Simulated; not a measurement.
**YAl3: from a guess to a relaxed structure**

Where does this trial cell of YAl3 go when cell and atoms are let free?

Program: an electronic-structure code. Level of theory: DFT PBE, scalar-relativistic, plane waves, PAW. These are calculated values, not measurements.

### Step 1. The starting structure

It takes space group P-6m2 (No. 187, hexagonal). Conventional cell: a = 3.241 Å, b = 3.241 Å, c = 9.152 Å, α = 90.00°, β = 90.00°, γ = 120.00°. Y (site symmetry -6m2) has 6 Y at 3.24 Å and 6 Al at 3.25 Å as nearest neighbours. Around Al (site symmetry 3m) lie 3 Al at 2.68 Å. Al (site symmetry -6m2) is surrounded by 6 Al at 2.68 Å.

As a file:

```
CELL_PARAMETERS angstrom
3.24076 0.00000 0.00000
-1.62038 2.80658 0.00000
0.00000 0.00000 9.15230
ATOMIC_POSITIONS crystal
Y 0.00000 0.00000 0.00000
Al 0.33333 0.66667 0.29087
Al 0.00000 0.00000 0.50000
Al 0.33333 0.66667 0.70913
```

Recipe of the guess: close-packed layers stacked ABAB|A (P-6m2, No. 187). The dimensions are guesses.

### Step 2. A first look at the guess

File input.yaml:

```yaml
crystal:
  lattice:
    - [3.24076206, 0.0, 0.0]
    - [-1.62038103, 2.80658227, 0.0]
    - [0.0, 0.0, 9.1522957]
  atoms:
    - { symbol: "Y", position: [0.0, 0.0, 0.0] }
    - { symbol: Al, position: [0.33333333, 0.66666667, 0.29087321] }
    - { symbol: Al, position: [0.0, 0.0, 0.5] }
    - { symbol: Al, position: [0.33333333, 0.66666667, 0.70912679] }
basis:
  ecutwfc: 420
kpoints:
  mp_grid: { grid: [6, 6, 2] }
hamiltonian:
  xc: pbe
scf:
  occupations: { method: gaussian, width: 0.1 }
  lower_state_search: "off"
output:
  forces: true
  stress: true
  eigenvalues: true
```

Started as:

```sh
> dft run input.yaml --threads 1 --pin off --max-ram 2560MiB --backend cpu --events-out ev --progress --plain --runs-dir out
```

Output (excerpt; [...] marks lines left out):

```text
[...]
SCF converged after 9 iterations
Free energy (F): -5460.884726 eV
[...]
E sigma→0 (E₀):  -5460.871602 eV
Entropy (-TS):   -0.026248 eV (-6.562 meV/atom)
Fermi energy:    8.264060 eV
[...]
--- Forces (eV/Å), atoms counted from 1 ---
  atom   1  Y      0.00000000     0.00000000     0.00000000
  atom   2  Al    -0.00000000     0.00000000    -0.76372339
  atom   3  Al     0.00000000    -0.00000000     0.00000000
  atom   4  Al    -0.00000000     0.00000000     0.76372339
[...]
--- Stress (GPa, compression-positive) ---
        2.460263       0.000000       0.000000
        0.000000       2.460263       0.000000
        0.000000       0.000000       0.094216
  P = ⅓ Tr σ = 1.6716 GPa (16.716 kbar)
--- Band table (eV; the first three rows and the last of 14) ---
  k-point 0: bands = ["-34.1255", "-14.2423", "-13.6027", "-13.6027", "-1.6846", "0.6207", "2.6731", "6.3836", "6.7131", "10.4755", "10.4755", "11.1525", "12.9516", "12.9516"]
[...]
```

It took 3.3 s on 1 thread of Arm Neoverse N1, shared host; peak memory 0.31 GiB.

Read-out: pressure 1.7 GPa, largest force 0.76 eV/Å, gap on this mesh none (metal). A guess like this is first relaxed loosely on the coarse mesh.

[end of part 1 of 4]
